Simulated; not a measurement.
# TaN (zincblende): one cell, many starting occupations (series 2)

DFT+U has many self-consistent solutions. How far apart do the states of TaN (zincblende) lie when only the starting occupations change? Cell and atoms stay fixed. This structure was made by substitution into a known type, so it needn't be the compound's stable form.

Computed with an electronic-structure code (DFT r²SCAN+U (U = 4 eV, J = 0.9 eV on Ta d), plane waves, PAW, no spin–orbit coupling unless a run says so, unless a step's input says otherwise).

## (1) The structure to begin with

The structure is cubic, space group F-43m (No. 216). Conventional cell: a = 4.982 Å, b = 4.982 Å, c = 4.982 Å, α = 90.00°, β = 90.00°, γ = 90.00°. Ta (site symmetry -43m) has 4 N at 2.16 Å as nearest neighbours. N (site symmetry -43m) has 4 Ta at 2.16 Å as nearest neighbours.

As a file:

```cif
data_structure
_symmetry_space_group_name_H-M 'F-43m'
_symmetry_Int_Tables_number 216
_cell_length_a 4.9823
_cell_length_b 4.9823
_cell_length_c 4.9823
_cell_angle_alpha 90.000
_cell_angle_beta 90.000
_cell_angle_gamma 90.000
_cell_volume 123.68
loop_
_atom_site_label
_atom_site_type_symbol
_atom_site_symmetry_multiplicity
_atom_site_Wyckoff_symbol
_atom_site_fract_x
_atom_site_fract_y
_atom_site_fract_z
_atom_site_occupancy
Ta1 Ta 4 a 0.00000 0.00000 0.00000 1
N1 N 4 d 0.25000 0.25000 0.75000 1
```

Magnetic order typed: ferromagnetic.

The runs: random orbitals: single harmonics, second filling; random orbitals: fully mixed, first filling; random orbitals: single harmonics, first filling; random orbitals: fully mixed, one electron fewer; random orbitals: drawn by pairs, first filling.

An earlier series on this cell reached its lowest free state from «random orbitals: fully mixed, first filling», perhaps among other starts.

## (2) Random orbitals: single harmonics, second filling

input.yaml reads:

```yaml
crystal:
  lattice:
    - [0.0, 2.49114377, 2.49114377]
    - [2.49114377, 0.0, 2.49114377]
    - [2.49114377, 2.49114377, 0.0]
  atoms:
    - { symbol: Ta, position: [0.0, 0.0, 0.0], spin: 0.3 }
    - { symbol: "N", position: [0.25, 0.25, 0.25] }
basis:
  ecutwfc: 500
  ecutrho_ratio: 4
kpoints:
  mp_grid: { grid: [7, 7, 7] }
hamiltonian:
  xc: r2scan
  hubbard:
    sites:
      - { site: 0, l: d, u: 4.0, j: 0.9, starting_ns: [{ spin: up, occupation_matrix: s0up }, { spin: down, occupation_matrix: s0down }] }
    occupation_matrices:
      s0up:
        matrix:
          - [0.02, 0.0, 0.0, 0.0, 0.0]
          - [0.0, 0.02, 0.0, 0.0, 0.0]
          - [0.0, 0.0, 0.02, 0.0, 0.0]
          - [0.0, 0.0, 0.0, 0.02, 0.0]
          - [0.0, 0.0, 0.0, 0.0, 0.97]
      s0down:
        matrix:
          - [0.02, 0.0, 0.0, 0.0, 0.0]
          - [0.0, 0.02, 0.0, 0.0, 0.0]
          - [0.0, 0.0, 0.02, 0.0, 0.0]
          - [0.0, 0.0, 0.0, 0.02, 0.0]
          - [0.0, 0.0, 0.0, 0.0, 0.97]
    ns_hold: { iters: 12 }
scf:
  occupations: { method: gaussian, width: 0.05 }
  lower_state_search: "off"
  max_iter: 150
output:
  forces: true
  stress: true
  eigenvalues: true
  populations: true
  hubbard: { sites: [{ site: 0, l: d }] }
magnetization:
  spin_polarized: true
```

The typed matrices put 0.97 on the chosen orbitals and 0.02 on the others, and are held for 12 cycles.

Started as:

```
> dft run input.yaml --threads 2 --pin off --max-ram 3072MiB --backend cpu --events-out ev --progress --plain --runs-dir out
```

What it wrote (excerpt; [...] marks lines left out):

```text
Warning: crystal.symmetry: narrowed to the stabiliser of the occupation matrices — unitary ops 24 → 8; lowered by the specified shell (site 0, l: d); largest admitted image defect 8.9e-16, smallest excluded 9.5e-1 — at a splitting's scale: the group the occupation matrices' own texture admits
Warning: RAYON_NUM_THREADS=2 ignored (pool sized by the plan → 2); use --threads N
Ta: projections on atomic orbitals take those of the free atom [Kr 4d10 4f14] 5s2 5p6 5d3 6s2, of charge +0.00 (hamiltonian.pseudopotentials.projection_atoms); the dataset's partial waves leave at most 6.0e-5 of an orbital's norm unspanned inside its sphere
N: projections on atomic orbitals take those of the free atom [He] 2s2 2p3, of charge +0.00 (hamiltonian.pseudopotentials.projection_atoms); the dataset's partial waves leave at most 9.3e-9 of an orbital's norm unspanned inside its sphere
[...]
Pseudopotentials: kind: paw
Pseudopotential: Ta, paw, valence charge 13, recommended cutoff 500 eV (meta_gga), Ta.paw
Pseudopotential: N, paw, valence charge 5, recommended cutoff 500 eV (meta_gga), N.paw
Functional definition: r2SCAN
[...]
WARN: the starting moments were not kept: the SCF closed with an absolute magnetisation of 4.4e-5 μB, where they sum to 0.3 μB in size (1 site). That is at most 0.1 of that sum. Measured as dr2_m measures the in/out step, that magnetisation stands 4.6e-10 eV from none, at or under the [...]
WARN: hamiltonian.hubbard: on 2 of 2 specified blocks the occupation matrix of this SCF's result fails the test of the specified filling. At site 0 ↑ (sites count from 0 in the list of atoms of the cell that this SCF solves) the least filled combination of the orbitals specified full has [...]
        0.000000      -0.000000     -27.246246
  P = ⅓ Tr σ = -27.2462 GPa (-272.462 kbar)
--- Band table (eV; the first three rows and the last of 80) ---
  k-point 0 ↑: bands = ["-57.8134", "-23.4819", "-23.4818", "-23.4818", "-3.5817", "7.6651", "7.6651", "7.6651", "12.6285", "15.1215", "15.1216", "19.1582", "19.1582", "19.1583"]
[...]
Occupation matrices written to <dir>
--- Löwdin populations: 2 sites ---
  site symbol       q [e]    m [muB]
     0     Ta     11.9965    -0.0000
     1      N      5.8540     0.0000
  spilling = 0.008304 (of n_electrons = 18.000000)
--- Occupation matrices: 1 shell (run DFT+U table (all-electron-ortho-atomic); ε = 1.38e-3) ---
  Ta0 d_5D: site group Td (-43m)
  Ta0 d_5D up     Tr n = 1.7289  λ = 0.245 0.245 0.413 0.413 0.413  [2× z2 0.50 (E 1.00) E(1.00) | 3× xz 0.33 (T2 1.00) T2(1.00)]
  Ta0 d_5D dn     Tr n = 1.7289  λ = 0.245 0.245 0.413 0.413 0.413  [2× z2 0.50 (E 1.00) E(1.00) | 3× xz 0.33 (T2 1.00) T2(1.00)]
  specified occupation → Ta0 d_5D up: matrix, ‖Δ‖_F = 0.8489, Tr Δ = -0.6789, displaced = 0.8968, d_λ = 0.8489; orbital distance = 0.8165
  specified occupation → Ta0 d_5D dn: matrix, ‖Δ‖_F = 0.8489, Tr Δ = -0.6789, displaced = 0.8968, d_λ = 0.8489; orbital distance = 0.8165
  Tr n, λ and their labels are of the run-group-symmetrised matrices; stabiliser: 48 of 48 elements of G0×{1,Θ} (closed), max defect 5.1e-5 at τ = 2.9e-4
```

It took 54 s on 2 threads of Arm Neoverse N1, shared host; peak memory 0.42 GiB.

It ends with no gap, pressure -27.2 GPa, no moment over 0.05 μB in any sphere, largest force component 0.00 eV/Å, 8 symmetry operations imposed. The program reports that the typed filling wasn't kept.

How the shells are filled (orbitals counted by the eigenvalues of the occupation matrices):

```tsv
shell	channel	electrons	over 0.8	0.2 to 0.8	under 0.2
Ta 5d (atom 1)	up	1.73	0	5	0
Ta 5d (atom 1)	down	1.73	0	5	0
```

## (3) Random orbitals: fully mixed, first filling

input.yaml: that of step 2 with these lines changed.

```diff
@@ -6,3 +6,3 @@
   atoms:
-    - { symbol: Ta, position: [0.0, 0.0, 0.0], spin: 0.3 }
+    - { symbol: Ta, position: [0.0, 0.0, 0.0], spin: 2.0 }
     - { symbol: "N", position: [0.25, 0.25, 0.25] }
@@ -21,7 +21,7 @@
         matrix:
-          - [0.02, 0.0, 0.0, 0.0, 0.0]
-          - [0.0, 0.02, 0.0, 0.0, 0.0]
-          - [0.0, 0.0, 0.02, 0.0, 0.0]
-          - [0.0, 0.0, 0.0, 0.02, 0.0]
-          - [0.0, 0.0, 0.0, 0.0, 0.97]
+          - [0.51379, -0.16734, 0.40834, -0.03636, 0.1709]
+          - [-0.16734, 0.12907, -0.04729, -0.06198, -0.24009]
+          - [0.40834, -0.04729, 0.51612, -0.1593, -0.17556]
+          - [-0.03636, -0.06198, -0.1593, 0.12809, 0.24589]
+          - [0.1709, -0.24009, -0.17556, 0.24589, 0.71292]
       s0down:
@@ -32,4 +32,4 @@
           - [0.0, 0.0, 0.0, 0.02, 0.0]
-          - [0.0, 0.0, 0.0, 0.0, 0.97]
-    ns_hold: { iters: 12 }
+          - [0.0, 0.0, 0.0, 0.0, 0.02]
+    ns_hold: until_converged
 scf:
```

The typed matrices are held until the SCF converges, then released.

Started as:

```
> dft run input.yaml --threads 2 --pin off --max-ram 3072MiB --backend cpu --events-out ev --progress --plain --runs-dir out
```

What it wrote:

```text
Warning: crystal.symmetry: narrowed to the stabiliser of the occupation matrices — unitary ops 24 → 1; lowered by the specified shell (site 0, l: d); largest admitted image defect 2.2e-16, smallest excluded 4.9e-1 — at a splitting's scale: the group the occupation matrices' own texture admits
Warning: RAYON_NUM_THREADS=2 ignored (pool sized by the plan → 2); use --threads N
Ta: projections on atomic orbitals take those of the free atom [Kr 4d10 4f14] 5s2 5p6 5d3 6s2, of charge +0.00 (hamiltonian.pseudopotentials.projection_atoms); the dataset's partial waves leave at most 6.0e-5 of an orbital's norm unspanned inside its sphere
N: projections on atomic orbitals take those of the free atom [He] 2s2 2p3, of charge +0.00 (hamiltonian.pseudopotentials.projection_atoms); the dataset's partial waves leave at most 9.3e-9 of an orbital's norm unspanned inside its sphere
Engine: dft, aarch64-unknown-linux-gnu
[... 4 set-up lines as earlier in the session ...]
  parameter k0 = 0.174
  parameter k1 = 0.065
  parameter a1 = 4.9479
  exchange = r2scan_x(k0 = k0, k1 = k1, a1 = a1)
  correlation = r2scan_c
Crystal: 2 atoms, lattice volume = 30.919 Å³
Basis set: ecut = 500 eV, 749 PW (Γ), exchange–correlation on 108×108×108 points (64 copies of the dense FFT grid, shifted against one another)
Bands: 14, of which v1, the nominal top of the filled ones, is band 9 counted from 1 (8 counted from 0)
Symmetry: 1 space group operations
k-points: 172 of 343 (time reversal used)
Non-local potential: Ta, projectors of the file, l = 0: 3, l = 1: 2, l = 2: 2, l = 3: 1
Non-local potential: N, projectors of the file, l = 0: 2, l = 1: 2, l = 2: 1
PAW form: soft (Blöchl's): semilocal exchange-correlation on the pseudo side does not see the compensation charge
PAW frozen core: Ta, regenerated for the run's functional (the file was generated under x = pbe(κ = 0.804, μ = 0.2195149727645171), c = pbe(β = 0.06672455060314922))
PAW frozen core: N, regenerated for the run's functional (the file was generated under x = pbe(κ = 0.804, μ = 0.2195149727645171), c = pbe(β = 0.06672455060314922))
PAW one-centre angular grid: Ta, 590 points (default); XC on 160 Gauss nodes
PAW one-centre angular grid: N, 302 points (default); XC on 160 Gauss nodes
Initial density: superposition of atomic densities (chi_scale 0.1, normalization cell, long waves kept (reshape's long-wave potential 0.00 eV rms))
Starting moments: Σ|m| = 2 μB on 1 of 2 sites
Initial wavefunctions: pseudopotential atomic-orbital guess
Functional: x = r2scan, c = r2scan; τ floored in thin density (d = 2e-4 eV/Å³)
SCF iter   1: F=—  HF=-10325.244910 eV  |F-HF|=—  |Δ(HF+E_count)|=         —  Δρ=6.18e-2 (↑6.18e-2 ↓6.09e-2)  dr2=2.01e0  dr2_τ=1.23e-1  dr2_m=6.79e-1  M=1.278 μB ∫|m|=1.365 μB  β_m=0.30  ethr=3.10e-3  ⟨swp⟩=6.0  Hψ=25240  notcnv=0
preconditioner: auto → none  [metal: Δε(μ)=0.006 eV  Ē_g=11.357 eV  σ=0.050 eV  W_gap=0.07  n_scr=8 (ndim 8)  ℏωp=21.1 eV  f_vac=0.000  D(μ)=1.27/eV (n_scr^D=14)  sad-step TF]
SCF iter   2: F=—  HF=-10325.381919 eV  |F-HF|=—  |Δ(HF+E_count)|=   1.37e-1  Δρ=4.26e-2 (↑4.26e-2 ↓4.25e-2)  dr2=6.90e-1  dr2_τ=1.70e-2  dr2_m=3.50e-1  M=1.249 μB ∫|m|=1.346 μB  β_m=0.30  ethr=3.10e-3  ⟨swp⟩=2.7  Hψ=10182  notcnv=0  defer=249  κ⁻¹=1.0e0(r=1)
SCF iter   3: F=—  HF=-10325.530713 eV  |F-HF|=—  |Δ(HF+E_count)|=   1.49e-1  Δρ=2.86e-2 (↑2.82e-2 ↓2.86e-2)  dr2=8.94e-2  dr2_τ=1.05e-2  dr2_m=1.86e-1  M=1.201 μB ∫|m|=1.329 μB  β_m=0.30  ethr=3.10e-3  ⟨swp⟩=2.1  Hψ=7562  notcnv=0  defer=249  κ⁻¹=1.7e-2(r=2)
SCF iter   4: F=—  HF=-10325.640132 eV  |F-HF|=—  |Δ(HF+E_count)|=   1.09e-1  Δρ=1.96e-2 (↑1.96e-2 ↓1.83e-2)  dr2=3.55e-3  dr2_τ=2.51e-3  dr2_m=1.01e-1  M=1.175 μB ∫|m|=1.309 μB  β_m=0.30  ethr=4.96e-4  ⟨swp⟩=2.9  Hψ=10200  notcnv=0  defer=265  κ⁻¹=3.3e-4(r=3)
SCF iter   5: F=—  HF=-10325.684801 eV  |F-HF|=—  |Δ(HF+E_count)|=   4.47e-2  Δρ=1.40e-2 (↑1.40e-2 ↓1.35e-2)  dr2=5.45e-4  dr2_τ=1.17e-3  dr2_m=5.35e-2  M=1.167 μB ∫|m|=1.308 μB  β_m=0.30  ethr=1.97e-5  ⟨swp⟩=2.0  Hψ=9109  notcnv=0  defer=265  κ⁻¹=2.4e-4(r=4)
SCF iter   6: F=—  HF=-10325.709674 eV  |F-HF|=—  |Δ(HF+E_count)|=   2.49e-2  Δρ=1.01e-2 (↑1.01e-2 ↓1.00e-2)  dr2=6.66e-5  dr2_τ=6.19e-4  dr2_m=2.85e-2  M=1.164 μB ∫|m|=1.310 μB  β_m=0.30  ethr=3.03e-6  ⟨swp⟩=2.0  Hψ=8414  notcnv=0  defer=265  κ⁻¹=6.0e-6(r=5)
SCF iter   7: F=—  HF=-10325.723706 eV  |F-HF|=—  |Δ(HF+E_count)|=   1.40e-2  Δρ=7.43e-3 (↑7.43e-3 ↓7.30e-3)  dr2=1.04e-5  dr2_τ=3.45e-4  dr2_m=1.54e-2  M=1.159 μB ∫|m|=1.309 μB  β_m=1.20  ethr=3.70e-7  ⟨swp⟩=3.4  Hψ=10154  notcnv=0  defer=265
Mixer restart at iter 7: flushing history
spin-set hold released at iteration 7 (site moments contracting): the magnetisation degrees of freedom join the quasi-Newton model from the next iteration; the mixer history was flushed
SCF iter   8: F=—  HF=-10325.741658 eV  |F-HF|=—  |Δ(HF+E_count)|=   1.80e-2  Δρ=8.98e-4 (↑8.98e-4 ↓7.81e-4)  dr2=5.02e-5  dr2_τ=4.26e-5  dr2_m=1.78e-4  M=1.144 μB ∫|m|=1.309 μB  β_m=1.20  ethr=5.77e-8  ⟨swp⟩=4.1  Hψ=13844  notcnv=0  defer=265  κ⁻¹=1.0e0(r=1)
SCF iter   9: F=—  HF=-10325.742541 eV  |F-HF|=—  |Δ(HF+E_count)|=   8.82e-4  Δρ=2.98e-4 (↑2.98e-4 ↓2.42e-4)  dr2=3.30e-5  dr2_τ=1.04e-6  dr2_m=5.93e-6  M=1.141 μB ∫|m|=1.309 μB  β_m=1.20  ethr=5.77e-8  ⟨swp⟩=3.2  Hψ=9507  notcnv=0  defer=265  κ⁻¹=8.6e-3(r=2)
[... 36 lines left out ...]
SCF iter  45: F=-10326.966858 eV  HF=-10326.966855 eV  |F-HF|=3.67e-6  |Δ(HF+E_count)|=   1.30e-5  Δρ=7.84e-5 (↑7.84e-5 ↓2.38e-5)  dr2=1.03e-6  dr2_τ=4.59e-8  dr2_m=4.92e-7  M=0.847 μB ∫|m|=0.931 μB  β_m=1.20  ethr=5.20e-11  ⟨swp⟩=4.0  Hψ=12151  notcnv=0  defer=258  κ⁻¹=8.3e-6(r=8)
SCF iter  46: F=-10326.966890 eV  HF=-10326.966889 eV  |F-HF|=1.30e-6  |Δ(HF+E_count)|=   3.39e-5  Δρ=4.35e-5 (↑4.35e-5 ↓1.81e-5)  dr2=4.42e-7  dr2_τ=1.45e-8  dr2_m=1.22e-7  M=0.848 μB ∫|m|=0.933 μB  β_m=1.20  ethr=5.20e-11  ⟨swp⟩=4.8  Hψ=14495  notcnv=0  defer=258  κ⁻¹=1.3e-5(r=8)
SCF iter  47: F=-10326.966885 eV  HF=-10326.966884 eV  |F-HF|=9.19e-7  |Δ(HF+E_count)|=   4.42e-6  Δρ=3.26e-5 (↑3.26e-5 ↓1.23e-5)  dr2=2.20e-7  dr2_τ=8.25e-9  dr2_m=7.16e-8  M=0.848 μB ∫|m|=0.932 μB  β_m=1.20  ethr=5.20e-11  ⟨swp⟩=4.0  Hψ=12239  notcnv=0  defer=258  κ⁻¹=3.5e-4(r=8)
SCF iter  48: F=-10326.966881 eV  HF=-10326.966878 eV  |F-HF|=3.03e-6  |Δ(HF+E_count)|=   6.43e-6  Δρ=7.97e-5 (↑7.97e-5 ↓2.42e-5)  dr2=1.06e-6  dr2_τ=5.41e-8  dr2_m=5.50e-7  M=0.847 μB ∫|m|=0.932 μB  β_m=1.20  ethr=5.20e-11  ⟨swp⟩=3.7  Hψ=11418  notcnv=0  defer=258  κ⁻¹=1.4e-4(r=8)
SCF iter  49: F=-10326.966897 eV  HF=-10326.966896 eV  |F-HF|=2.08e-7  |Δ(HF+E_count)|=   1.87e-5  Δρ=1.54e-5 (↑1.54e-5 ↓7.10e-6)  dr2=5.29e-8  dr2_τ=1.87e-9  dr2_m=1.82e-8  M=0.848 μB ∫|m|=0.933 μB  β_m=1.20  ethr=5.20e-11  ⟨swp⟩=5.8  Hψ=30205  notcnv=0  κ⁻¹=1.2e-4(r=8)
iter 50 did not close the SCF: its close was put off for a magnetic moment that had not settled (scf_convergence_deferred on its scf_iter line)
SCF iter  50: F=-10326.966899 eV  HF=-10326.966899 eV  |F-HF|=5.37e-8  |Δ(HF+E_count)|=   2.55e-6  Δρ=6.85e-6 (↑6.85e-6 ↓4.87e-6)  dr2=1.76e-8  dr2_τ=2.27e-10  dr2_m=1.24e-9  M=0.849 μB ∫|m|=0.933 μB  β_m=1.20  ethr=5.20e-11  ⟨swp⟩=7.5  Hψ=25422  notcnv=0  κ⁻¹=1.7e-4(r=8)
iter 51 did not close the SCF: its close was put off for a magnetic moment that had not settled (scf_convergence_deferred on its scf_iter line)
SCF iter  51: F=-10326.966899 eV  HF=-10326.966899 eV  |F-HF|=4.24e-8  |Δ(HF+E_count)|=   1.29e-7  Δρ=7.83e-6 (↑7.83e-6 ↓4.04e-6)  dr2=1.31e-8  dr2_τ=4.46e-10  dr2_m=4.13e-9  M=0.849 μB ∫|m|=0.933 μB  β_m=1.20  ethr=5.20e-11  ⟨swp⟩=3.5  Hψ=23944  notcnv=0  κ⁻¹=2.2e-4(r=8)
SCF iter  52: F=-10326.966899 eV  HF=-10326.966899 eV  |F-HF|=1.47e-8  |Δ(HF+E_count)|=   1.72e-7  Δρ=3.23e-6 (↑3.23e-6 ↓1.99e-6)  dr2=2.37e-9  dr2_τ=6.64e-11  dr2_m=3.96e-10  M=0.849 μB ∫|m|=0.933 μB  ethr=5.20e-11  ⟨swp⟩=2.6  Hψ=20460  notcnv=0
WARN: hamiltonian.hubbard: on 1 of 2 specified blocks the occupation matrix of this SCF's result fails the test of the specified filling. At site 0 ↑ (sites count from 0 in the list of atoms of the cell that this SCF solves) the least filled combination of the orbitals specified full has occupation 0.378, and the fullest combination of the orbitals specified empty has occupation 0.653; the filling counts as kept where the first is at least 0.75 and exceeds the second by more than 0.25. The state of this SCF's result may not hold the specified filling, though these bounds can also misjudge a state that does. This warning does not say which state is lower in energy, or whether the specified filling is a self-consistent state at all; see hamiltonian.hubbard.sites[].starting_ns, Limitations, and scf.initial_density.shell_occupations in the input reference
SCF 1 converged in 52 iterations: F = -10326.966899 eV  dr2 = 2.37e-9
this state was not tested for a lower state beside it, because the mixer in use, unlike msr1, does not test its closes by its own steps (another_mixer; see scf.mixing.algorithm and scf.lower_state_search)
SCF converged after 52 iterations
Magnetization: 0.8487 μB (9.4243 up, 8.5757 down)
Absolute magnetization: 0.9353 μB (∫|ρ↑−ρ↓|, with the PAW one-centre terms)
Spin contamination: 0.0725 ħ² per cell (⟨S²⟩ above its minimum at these occupations)
Per-site moments (μB) at R_I (Å): [(0.4349253657786095, 0.8899249380859772), (-0.01220726574786534, 0.8899249380859772)]
Free energy (F): -10326.966899 eV
Harris-Foulkes:  -10326.966899 eV  (|F-HF|=1.47e-8)
Internal energy: -10326.965378 eV  (E = F + TS)
E sigma→0 (E₀):  -10326.966139 eV
Entropy (-TS):   -0.001521 eV (-0.761 meV/atom)
Fermi energy:    13.782689 eV
--- Per-component energies (eV) ---
  E_band       = -184.483323
  E_kinetic    = 492.913474
  E_local      = -953.160977  (includes V_loc(G=0)·N_el)
  E_nonlocal   = 58.369798
  E_hartree    = 321.843902
  E_xc         = -261.996098
  E_vxc        = -303.611284  (∫ρ·V_xc dr)
  E_hubbard    = 2.756767  (on-site DFT+U / exact-exchange correction)
  E_vhub       = 0.092715  (the Hubbard potential's part of the band-sum identity)
  E_paw        = -8550.905228  (= ΣΔE_a)
  E_vpaw       = -138.745189  (= ΣTr[D̂ρ^β])
  E_aug_tail   = 0.000106  (compensation charges beyond the density's cutoff)
  E_vtau       = 15.970467  (kinetic-family band-sum trace: ∫τ·v_τ [+ j·A + Jᵃ·Aᵃ] dr)
  E_ewald      = -1436.001276
  E_core_change = -0.785845  (= ΣΔE_core)
  E_smearing   = -0.001521  (= −TS)
  E_closure    = 0.000000  (closes the sum)
  Σ components = -10326.966899   (vs F -10326.966899, Δ=0.00e0)
--- DFT+U+J on-site energies (Liechtenstein; fll double counting; per corrected site; eV) ---
  site 0 (l=d): U=4.0000  J=0.9000  Tr N=3.4973  E_int=18.873099  E_dc=16.116332  E_U=2.756767
--- Specified on-site occupations, and those of the state reported ---
  electrons in the specified blocks: 2.1000 specified, 3.4973 found
  site 0 (l=d) ↑: largest change of an orbital's occupation 0.6923; electrons 2.0000 specified, 2.1872 found; spectral distance 0.7495
  site 0 (l=d) ↓: largest change of an orbital's occupation 0.3429; electrons 0.1000 specified, 1.3101 found; spectral distance 0.6007
--- Forces (eV/Å), atoms counted from 1 ---
  atom   1  Ta     0.00049482    -0.00049290     0.00006926
  atom   2  N     -0.00049811     0.00049349    -0.00006811
  max |Σ_I F_I| component: 3.29e-6 eV/Å
--- Stress (GPa, compression-positive) ---
      -18.359693      -0.000396       0.000769
       -0.000397     -18.001265      -0.004776
        0.000755      -0.004774     -18.953163
  P = ⅓ Tr σ = -18.4380 GPa (-184.380 kbar)
--- Band table (eV; the first three rows and the last of 344) ---
  k-point 0 ↑: bands = ["-57.5238", "-23.4173", "-23.3181", "-23.2937", "-3.4932", "7.5723", "7.6762", "8.2899", "12.1041", "12.5676", "15.0743", "19.0275", "19.1505", "19.9776"]
  k-point 1 ↑: bands = ["-57.5215", "-23.4418", "-23.3415", "-23.3079", "-3.3001", "7.3588", "7.7356", "8.2809", "12.0300", "13.5755", "14.9060", "18.6991", "19.1579", "19.9826"]
  k-point 2 ↑: bands = ["-57.5152", "-23.5223", "-23.3804", "-23.3263", "-2.8754", "7.0857", "7.8717", "8.4518", "12.2265", "14.8350", "15.1485", "17.8468", "18.6806", "19.5576"]
  k-point 171 ↓: bands = ["-57.1404", "-23.3338", "-22.7461", "-22.6034", "-2.4600", "7.5823", "8.4618", "8.7368", "13.9376", "15.6313", "17.1247", "18.1804", "18.7345", "19.3088"]
Occupation matrices written to <dir>
--- Löwdin populations: 2 sites ---
  site symbol       q [e]    m [muB]
     0     Ta     12.0095     0.8951
     1      N      5.8571    -0.0431
  spilling = 0.007406 (of n_electrons = 18.000000)
--- Occupation matrices: 1 shell (run DFT+U table (all-electron-ortho-atomic); ε = 1.19e-2) ---
  Ta0 d_5D: site group Td (-43m)
  Ta0 d_5D up     Tr n = 2.1872  λ = 0.159 0.314 0.406 0.422 0.887  [x2-y2 0.80 (E 1.00) E(1.00) | xz 1.00 (T2 1.00) T2(1.00) | yz 1.00 (T2 1.00) T2(1.00) | xy 1.00 (T2 1.00) T2(1.00) | z2 0.80 (E 1.00) E(1.00)]
  Ta0 d_5D dn     Tr n = 1.3101  λ = 0.091 0.152 0.344 0.361 0.363  [z2 0.79 (E 1.00) E(1.00) | x2-y2 0.79 (E 1.00) E(1.00) | xz 1.00 (T2 1.00) T2(1.00) | 2× yz 0.50 (T2 1.00) T2(1.00)]
  specified occupation → Ta0 d_5D up: matrix, ‖Δ‖_F = 1.0735, Tr Δ = -0.1872, displaced = 1.1099, d_λ = 0.7495; orbital distance = 1.2654
  specified occupation → Ta0 d_5D dn: matrix, ‖Δ‖_F = 0.6007, Tr Δ = -1.2101, displaced = 0.6050, d_λ = 0.6007; orbital distance = 0.0000
  Tr n, λ and their labels are of the run-group-symmetrised matrices; stabiliser: 2 of 48 elements of G0×{1,Θ} (closed), max defect 5.5e-4 at τ = 2.5e-3
```

It took 4.1 min on 2 threads of Arm Neoverse N1, shared host; peak memory 0.6 GiB.

Result: no gap, pressure -18.4 GPa, moments in spheres Ta 0.43 μB, largest force component 0.00 eV/Å, 1 symmetry operation imposed. The program reports that the typed filling wasn't kept.

The shells' filling, with natural orbitals sorted by occupation:

```tsv
shell	channel	electrons	over 0.8	0.2 to 0.8	under 0.2
Ta 5d (atom 1)	up	2.19	1	3	1
Ta 5d (atom 1)	down	1.31	0	3	2
```

(Continued in part 2 of 4.)
